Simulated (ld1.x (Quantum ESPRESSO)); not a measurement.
# Cobalt: generating and testing a TM potential

Task: generate the file, and judge it by its errors in other configurations, its logarithmic derivatives, its ghosts and its cutoff.

Program: ld1.x (Quantum ESPRESSO) 7.5. Reference atom: PBE, scalar-relativistic, spherical and spin-unpolarised. All values are calculated.

### 1 Settings

Typed settings, in words:

* element: cobalt (Co, Z = 27)
* type: norm-conserving Troullier–Martins (Kleinman–Bylander form)
* frozen core: [Ar]
* valence charge: 9
* reference configuration: 3d6 4s0 4p0 (charge +3)
* partial waves: 4s (bound, empty): rc 1.80 bohr; 3d (bound): rc 1.40 bohr; 4p (bound, empty): rc 1.75 bohr
* local potential: the p channel
* core correction: a·sin(br)/r model core, default radius (core density twice the valence density)

The nodes and maxima of the atom's own shells, from an earlier all-electron run, set the scale for the radii.

All-electron outer shells of the reference configuration (PBE, scalar-relativistic, ld1.x):

```tsv
shell	level (eV)	outermost node (bohr)	outermost maximum (bohr)
3p	-103.76	0.28	0.67
3d	-45.17	–	0.66
4s	-32.40	0.94	1.95
4p	-24.81	1.00	2.23
4f	-8.53	–	4.33
```

### 2 Generation

Input file Co.in:

```
 &input
   title='Co', zed=27., rel=1, dft='PBE', iswitch=3,
   config='[Ar] 3d6 4s0 4p0',
   nld=3, rlderiv=1.95, eminld=-5.0, emaxld=5.0, deld=0.02
 /
 &inputp
   pseudotype=2, tm=.true., lloc=1,
   nlcc=.true.,
   file_pseudopw='Co.UPF', file_wfcaegen='ae.wfc', file_wfcncgen='nc.wfc', file_beta='beta', file_chi='chi'
 /
3
4S  1  0   0.00   0.00  1.80  1.80  0.0
3D  3  2   6.00   0.00  1.40  1.40  0.0
4P  2  1   0.00   0.00  1.75  1.75  0.0
 &test
   configts(1)='3d6 4s0 4p0'
 /
```

Launch:

```
ld1.x < Co.in > Co.out
```

What the program wrote to Co.out (without the banner and most projector matrices):

```text
     Program LD1 v.7.5
     --------------------------- All-electron run ----------------------------

     Co
     scalar relativistic calculation

     atomic number is 27.00
     dft =PBE   lsd =0 sic =0 latt =0  beta=0.20 tr2=1.0E-14
     Exchange-correlation= PBE
                           (   1   4   3   4   0   0   0)
     mesh =1193 r(mesh) =  99.89935 a.u. xmin = -7.00 dx = 0.01250
     1 Ry =  13.60569312 eV, c = 137.03599908

     n l     nl                  e(Ry)          e(Ha)          e(eV)
     1 0     1S 1( 2.00)      -560.9633      -280.4816     -7632.2941
     2 0     2S 1( 2.00)       -68.9644       -34.4822      -938.3089
     2 1     2P 1( 6.00)       -59.4775       -29.7388      -809.2332
     3 0     3S 1( 2.00)       -10.3448        -5.1724      -140.7477
     3 1     3P 1( 6.00)        -7.6264        -3.8132      -103.7622
     3 2     3D 1( 6.00)        -3.3197        -1.6598       -45.1663
     4 0     4S 1( 0.00)        -2.3815        -1.1907       -32.4014
     4 1     4P 1( 0.00)        -1.8234        -0.9117       -24.8088

     final scf error:  3.0E-15 reached in  21 iterations

     Etot =   -2781.761040 Ry,   -1390.880520 Ha,  -37847.787048 eV

     Ekin =    2817.856825 Ry,    1408.928412 Ha,   38338.895223 eV
     Encl =   -6596.433992 Ry,   -3298.216996 Ha,  -89749.056603 eV
     Eh   =    1113.407850 Ry,     556.703925 Ha,   15148.685525 eV
     Exc  =    -116.591722 Ry,     -58.295861 Ha,   -1586.311193 eV

     normalization and overlap integrals

     s(1S/1S) =  1.000000  <r> =   0.0562  <r2> =    0.0042  r(max) =   0.0366
     s(2S/2S) =  1.000000  <r> =   0.2554  <r2> =    0.0770  r(max) =   0.2131
     s(2P/2P) =  1.000000  <r> =   0.2250  <r2> =    0.0622  r(max) =   0.1723
     s(3S/3S) =  1.000000  <r> =   0.7682  <r2> =    0.6803  r(max) =   0.6648
     s(3P/3P) =  1.000000  <r> =   0.8052  <r2> =    0.7621  r(max) =   0.6731
     s(3D/3D) =  1.000000  <r> =   0.9402  <r2> =    1.1175  r(max) =   0.6565
     s(4S/4S) =  1.000000  <r> =   2.1901  <r2> =    5.4071  r(max) =   1.9477
     s(4P/4P) =  1.000000  <r> =   2.5119  <r2> =    7.1377  r(max) =   2.2348

     ------------------------ End of All-electron run ------------------------

     --------------------- Generating NC pseudopotential ---------------------

      Generating local pot.: lloc=1, matching radius rcloc =   1.7500

      Computing core charge for nlcc:

       r > 0.46 : true rho core
       r < 0.46 : rho core = a sin(br)/r    a=  22.28  b=   4.01

      Integrated core pseudo-charge :   9.47

      Wfc   4S  rcut= 1.785  Using Troullier-Martins method

      Wfc   3D  rcut= 1.390  Using Troullier-Martins method

     ------------------- End of pseudopotential generation -------------------

     [... the all-electron block is printed once more ...]


     Computing logarithmic derivative in   1.95998
     Computing logarithmic derivative in   1.95998
     Computing the partial wave expansion
     R is outside the sphere for l=    0 j= 0.00
       no projector for channel:   1
     R is outside the sphere for l=    2 j= 0.00

     ---------------------- Testing the pseudopotential ----------------------

     Co
     scalar relativistic calculation

     atomic number is 27.00   valence charge is  9.00
     dft =PBE   lsd =0 sic =0 latt =0  beta=0.20 tr2=1.0E-14
     mesh =1193 r(mesh) =  99.89935 xmin = -7.00 dx = 0.01250

     n l     nl             e AE (Ry)        e PS (Ry)    De AE-PS (Ry)
     3 2     3D   1( 6.00)       -3.31966       -3.31967        0.00001
     1 0     4S   1( 0.00)       -2.38146       -2.38146        0.00000
     2 1     4P   1( 0.00)       -1.82341       -1.82341       -0.00001

     eps = 1.1E-17  iter =  4

     Etot =   -2781.761040 Ry,   -1390.880520 Ha,  -37847.787048 eV
     Etotps =   -71.669152 Ry,     -35.834576 Ha,    -975.108490 eV

     Ekin =      85.743222 Ry,      42.871611 Ha,    1166.595964 eV
     Encl =     -89.657970 Ry,     -44.828985 Ha,   -1219.858833 eV
     Ehrt =      34.082207 Ry,      17.041103 Ha,     463.712045 eV
     Ecxc =     -31.946294 Ry,     -15.973147 Ha,    -434.651476 eV
     (Ecc =     -18.633438 Ry,      -9.316719 Ha,    -253.520842 eV)
     Epseu=     -69.890316 Ry,     -34.945158 Ha,    -950.906190 eV

     ---------------------- End of pseudopotential test ----------------------
```

Run time: 1.2 s. Hardware: 1 thread of Neoverse-V1, shared host. (Generation and the later configuration tests together.)

All-electron and pseudo partial waves u(r) = r·R(r), from the program's wave files:

```tsv
r (bohr)	4s AE	4s PS
0.090	0.0712	0.0194
0.180	0.2352	0.0393
0.270	0.0864	0.0601
0.360	-0.1402	0.0823
0.450	-0.3089	0.1063
0.540	-0.3828	0.1328
0.630	-0.3707	0.1623
0.720	-0.2965	0.1955
0.810	-0.1846	0.2329
0.900	-0.0541	0.2752
0.990	0.0809	0.3226
1.080	0.2112	0.3753
1.170	0.3310	0.4325
1.260	0.4370	0.4929
1.350	0.5278	0.5541
1.440	0.6031	0.6129
1.530	0.6631	0.6656
1.620	0.7089	0.7092
1.710	0.7416	0.7416
1.800	0.7626	0.7626
1.890	0.7732	0.7732
1.980	0.7748	0.7748
2.070	0.7687	0.7687
2.160	0.7560	0.7560
2.250	0.7380	0.7380
2.340	0.7155	0.7155
```

### 3 Transferability test

Input file Co.test.in:

```
 &input
   title='Co', zed=27., rel=1, dft='PBE', iswitch=2,
   config='[Ar] 3d6 4s0 4p0'
 /
 &test
   file_pseudo='Co.UPF', nconf=8,
   configts(1)='3d6 4s0 4p0',
   configts(2)='3d7 4s2 4p0',
   configts(3)='3d7 4s1 4p0',
   configts(4)='3d7 4s0 4p0',
   configts(5)='3d8 4s0 4p0',
   configts(6)='3d7.5 4s1.5 4p0',
   configts(7)='3d7 4s0 4p1',
   configts(8)='3d6 4s2 4p0'
 /
```

Launch:

```
ld1.x < Co.test.in > Co.test.out
```

Co.test.out, the pseudopotential blocks:

```text
     ---------------------- Testing the pseudopotential ----------------------

     Co
     scalar relativistic calculation

     atomic number is 27.00   valence charge is  9.00
     dft =PBE   lsd =0 sic =0 latt =0  beta=0.20 tr2=1.0E-14
     mesh =1193 r(mesh) =  99.89935 xmin = -7.00 dx = 0.01250

     n l     nl             e AE (Ry)        e PS (Ry)    De AE-PS (Ry)
     3 2     3D   1( 6.00)       -3.31966       -3.31967        0.00001
     1 0     4S   1( 0.00)       -2.38146       -2.38146        0.00000
     2 1     4P   1( 0.00)       -1.82341       -1.82341       -0.00001

     eps = 1.4E-15  iter =  4

     Etot =   -2781.761040 Ry,   -1390.880520 Ha,  -37847.787048 eV
     Etotps =   -71.669152 Ry,     -35.834576 Ha,    -975.108488 eV

     Ekin =      85.743222 Ry,      42.871611 Ha,    1166.595959 eV
     Encl =     -89.657970 Ry,     -44.828985 Ha,   -1219.858830 eV
     Ehrt =      34.082206 Ry,      17.041103 Ha,     463.712042 eV
     Ecxc =     -31.946294 Ry,     -15.973147 Ha,    -434.651475 eV
     (Ecc =     -18.633438 Ry,      -9.316719 Ha,    -253.520842 eV)
     Epseu=     -69.890316 Ry,     -34.945158 Ha,    -950.906185 eV

     ---------------------- End of pseudopotential test ----------------------

     ---------------------- Testing the pseudopotential ----------------------

     Co
     [...]
     n l     nl             e AE (Ry)        e PS (Ry)    De AE-PS (Ry)
     3 2     3D   1( 7.00)       -0.60298       -0.54595       -0.05703  !
     1 0     4S   1( 2.00)       -0.40202       -0.40623        0.00421
     2 1     4P   1( 0.00)       -0.09383       -0.09924        0.00541  !

     eps = 4.3E-15  iter = 13

     Etot =   -2786.294851 Ry,   -1393.147426 Ha,  -37909.472698 eV
     Etotps =   -76.167419 Ry,     -38.083709 Ha,   -1036.310526 eV
     dEtot_ae =      -4.533812 Ry
     dEtot_ps =      -4.498267 Ry,   Delta E=      -0.035545 Ry

     [...]
     ---------------------- End of pseudopotential test ----------------------

     ---------------------- Testing the pseudopotential ----------------------

     Co
     [...]
     n l     nl             e AE (Ry)        e PS (Ry)    De AE-PS (Ry)
     3 2     3D   1( 7.00)       -1.24646       -1.17926       -0.06720  !
     1 0     4S   1( 1.00)       -0.93803       -0.94256        0.00453
     2 1     4P   1( 0.00)       -0.54886       -0.55685        0.00798  !

     eps = 3.6E-15  iter =  9

     Etot =   -2785.631149 Ry,   -1392.815574 Ha,  -37900.442564 eV
     Etotps =   -75.499161 Ry,     -37.749581 Ha,   -1027.218419 eV
     dEtot_ae =      -3.870109 Ry
     dEtot_ps =      -3.830009 Ry,   Delta E=      -0.040100 Ry

     [...]
     ---------------------- End of pseudopotential test ----------------------

     ---------------------- Testing the pseudopotential ----------------------

     Co
     [...]
     n l     nl             e AE (Ry)        e PS (Ry)    De AE-PS (Ry)
     3 2     3D   1( 7.00)       -1.98916       -1.91060       -0.07857  !
     1 0     4S   1( 0.00)       -1.53869       -1.54247        0.00378
     2 1     4P   1( 0.00)       -1.07841       -1.08658        0.00817  !

     eps = 1.7E-17  iter =  9

     Etot =   -2784.397424 Ry,   -1392.198712 Ha,  -37883.656885 eV
     Etotps =   -74.261266 Ry,     -37.130633 Ha,   -1010.375995 eV
     dEtot_ae =      -2.636384 Ry
     dEtot_ps =      -2.592114 Ry,   Delta E=      -0.044270 Ry

     [...]
     ---------------------- End of pseudopotential test ----------------------

     ---------------------- Testing the pseudopotential ----------------------

     Co
     [...]
     n l     nl             e AE (Ry)        e PS (Ry)    De AE-PS (Ry)
     3 2     3D   1( 8.00)       -0.89978       -0.82030       -0.07948  !
     1 0     4S   1( 0.00)       -0.82023       -0.84225        0.02202  !
     2 1     4P   1( 0.00)       -0.46842       -0.49117        0.02274  !

     eps = 5.3E-15  iter = 10

     Etot =   -2785.819239 Ry,   -1392.909620 Ha,  -37903.001666 eV
     Etotps =   -75.596912 Ry,     -37.798456 Ha,   -1028.548382 eV
     dEtot_ae =      -4.058200 Ry
     dEtot_ps =      -3.927760 Ry,   Delta E=      -0.130440 Ry

     [...]
     ---------------------- End of pseudopotential test ----------------------

     ---------------------- Testing the pseudopotential ----------------------

     Co
     [...]
     n l     nl             e AE (Ry)        e PS (Ry)    De AE-PS (Ry)
     3 2     3D   1( 7.50)       -0.44423       -0.37939       -0.06484  !
     1 0     4S   1( 1.50)       -0.35944       -0.36989        0.01045  !
     2 1     4P   1( 0.00)       -0.07538       -0.08358        0.00821  !

     eps = 4.3E-15  iter = 13

     Etot =   -2786.365447 Ry,   -1393.182723 Ha,  -37910.433198 eV
     Etotps =   -76.203304 Ry,     -38.101652 Ha,   -1036.798764 eV
     dEtot_ae =      -4.604407 Ry
     dEtot_ps =      -4.534152 Ry,   Delta E=      -0.070256 Ry

     [...]
     ---------------------- End of pseudopotential test ----------------------

     ---------------------- Testing the pseudopotential ----------------------

     Co
     [...]
     n l     nl             e AE (Ry)        e PS (Ry)    De AE-PS (Ry)
     3 2     3D   1( 7.00)       -1.35700       -1.28812       -0.06889  !
     1 0     4S   1( 0.00)       -1.00643       -1.01015        0.00371
     2 1     4P   1( 1.00)       -0.60637       -0.61322        0.00685  !

     eps = 3.2E-15  iter = 10

     Etot =   -2785.236570 Ry,   -1392.618285 Ha,  -37895.074046 eV
     Etotps =   -75.107864 Ry,     -37.553932 Ha,   -1021.894553 eV
     dEtot_ae =      -3.475530 Ry
     dEtot_ps =      -3.438712 Ry,   Delta E=      -0.036818 Ry

     [...]
     ---------------------- End of pseudopotential test ----------------------

     ---------------------- Testing the pseudopotential ----------------------

     Co
     [...]
     n l     nl             e AE (Ry)        e PS (Ry)    De AE-PS (Ry)
     3 2     3D   1( 6.00)       -1.67487       -1.67731        0.00243
     1 0     4S   1( 2.00)       -1.06776       -1.06592       -0.00184
     2 1     4P   1( 0.00)       -0.63474       -0.63559        0.00084

     eps = 2.5E-16  iter =  9

     Etot =   -2785.179005 Ry,   -1392.589502 Ha,  -37894.290832 eV
     Etotps =   -75.084421 Ry,     -37.542210 Ha,   -1021.575589 eV
     dEtot_ae =      -3.417965 Ry
     dEtot_ps =      -3.415269 Ry,   Delta E=      -0.002696 Ry

     [...]
     ---------------------- End of pseudopotential test ----------------------
```

Energies count from the reference configuration 3d6 4s0 4p0; the error is all-electron less pseudo.

| valence configuration | charge | ΔE all-electron (eV) | error AE − PS (meV) |
| --- | --- | --- | --- |
| 3d7 4s2 4p0 | 0 | -61.686 | -484 |
| 3d7 4s1 4p0 | +1 | -52.656 | -546 |
| 3d7 4s0 4p0 | +2 | -35.870 | -602 |
| 3d8 4s0 4p0 | +1 | -55.215 | -1775 |
| 3d7.5 4s1.5 4p0 | 0 | -62.646 | -956 |
| 3d7 4s0 4p1 | +1 | -47.287 | -501 |
| 3d6 4s2 4p0 | +1 | -46.504 | -37 |

### 4 Scattering by logarithmic derivatives

Taken from the files of the generation run. The phase is arctan(r·u′/u) with u = r·R, unwrapped, with energies in Ry. A pole is an energy at which the radial function vanishes at the test radius. The pseudo phase is shifted by a multiple of π to meet the all-electron one at the reference energy. Levels narrower than the energy grid can be missing from the poles. The last column is the largest difference on the grid between −1 and +1 Ry.

| channel | radius (bohr) | reference (Ry) | poles AE | poles PS | energies with phases within 0.05 rad (Ry) | largest difference near zero (rad) |
| --- | --- | --- | --- | --- | --- | --- |
| s | 1.96 | -2.38 | 2.13 | 2.12 | the whole range | 0.002 |
| p | 1.96 | -1.82 | 3.51 | 1.41 | below -1.0 | 0.134 |
| d | 1.96 | -3.32 | -3.02 | -3.00 | -3.5 to -2.1 | 1.249 |

Phases (rad) along the scan:

```tsv
E (Ry)	d AE	d PS	p AE	p PS
-5.00	1.244	1.263	1.270	1.247
-4.48	1.179	1.206	1.235	1.214
-3.96	1.004	1.046	1.189	1.171
-3.44	-0.656	-0.637	1.125	1.110
-2.92	-1.627	-1.608	1.032	1.021
-2.40	-1.775	-1.736	0.881	0.875
-1.88	-1.861	-1.798	0.609	0.609
-1.36	-1.943	-1.847	0.112	0.097
-0.84	-2.049	-1.894	-0.517	-0.585
-0.32	-2.212	-1.948	-0.945	-1.042
0.20	-2.508	-2.014	-1.176	-1.285
0.72	-3.060	-2.103	-1.308	-1.432
1.24	-3.723	-2.231	-1.393	-1.540
1.76	-4.133	-2.426	-1.452	-1.637
2.28	-4.345	-2.732	-1.496	-1.750
2.80	-4.467	-3.168	-1.531	-1.929
3.32	-4.546	-3.620	-1.561	-2.346
3.84	-4.601	-3.951	-1.587	-3.404
4.36	-4.644	-4.162	-1.611	-4.109
4.88	-4.678	-4.298	-1.634	-4.353
```

### 5 Plane-wave convergence, by spherical Bessel functions

This step uses the generator's waves and projectors in a separate script. Basis: spherical Bessel functions vanishing at 20 bohr, q² up to the cutoff; potential fixed at the reference.

All-electron valence levels (Ry): 4s -2.3815, 3d -3.3197, 4p -1.8234. The lowest levels of each channel (Ry) by cutoff; the last column sums, over occupied levels, occupation times the distance from the level at 400 Ry. A positive value is a state of the box, at any cutoff.

```tsv
cutoff (Ry)	s #1	s #2	d #1	p #1	f #1	Σ f·Δε (mRy)
8	-16.7996	-2.3643	-1.1772	-1.7820	-0.6148	12854.9
18	-35.5908	-2.3755	-1.1853	-1.7901	-0.6151	12806.2
30	-36.6711	-2.3807	-1.2604	-1.8170	-0.6153	12355.6
50	-37.8729	-2.3813	-2.2740	-1.8228	-0.6153	6274.0
80	-37.9824	-2.3814	-3.1701	-1.8232	-0.6153	897.2
120	-38.0322	-2.3815	-3.3174	-1.8234	-0.6153	13.6
140	-38.0386	-2.3815	-3.3193	-1.8234	-0.6153	2.2
180	-38.0484	-2.3815	-3.3194	-1.8234	-0.6153	1.7
230	-38.0508	-2.3815	-3.3196	-1.8234	-0.6153	0.5
300	-38.0517	-2.3815	-3.3197	-1.8234	-0.6153	0.0
400	-38.0519	-2.3815	-3.3197	-1.8234	-0.6153	0.0
```

The sum stays within 10 mRy from 140 Ry and within 1 mRy from 230 Ry. The sum leaves out empty levels, which can need more. Ghost test: ghost state, bound below the all-electron valence or empty levels of the same l: s at -517.7 eV.

### 6 Results

```
                                                quantity                       value
               cutoffs for 10 and 1 mRy, occupied levels           140 Ry and 230 Ry
                                            bound ghosts             s at -517.72 eV
                            largest test error (AE − PS)  -1775 meV, for 3d8 4s0 4p0
largest phase difference near zero energy, channels read                   1.249 rad
```

What this shows: It has a bound ghost (s), which would be filled ahead of the true valence states and rules the file out. The worst test, 3d8 4s0 4p0, is off by 1775 meV on 55.2 eV; by total energies transferability rates as poor. The potential is very hard: the looser tolerance needs 140 Ry. The d channel scatters worst near zero energy, by up to 1.25 rad. In the p channel the atom's pole at 3.51 Ry sits lower, at 1.41 Ry, in the pseudo curve.
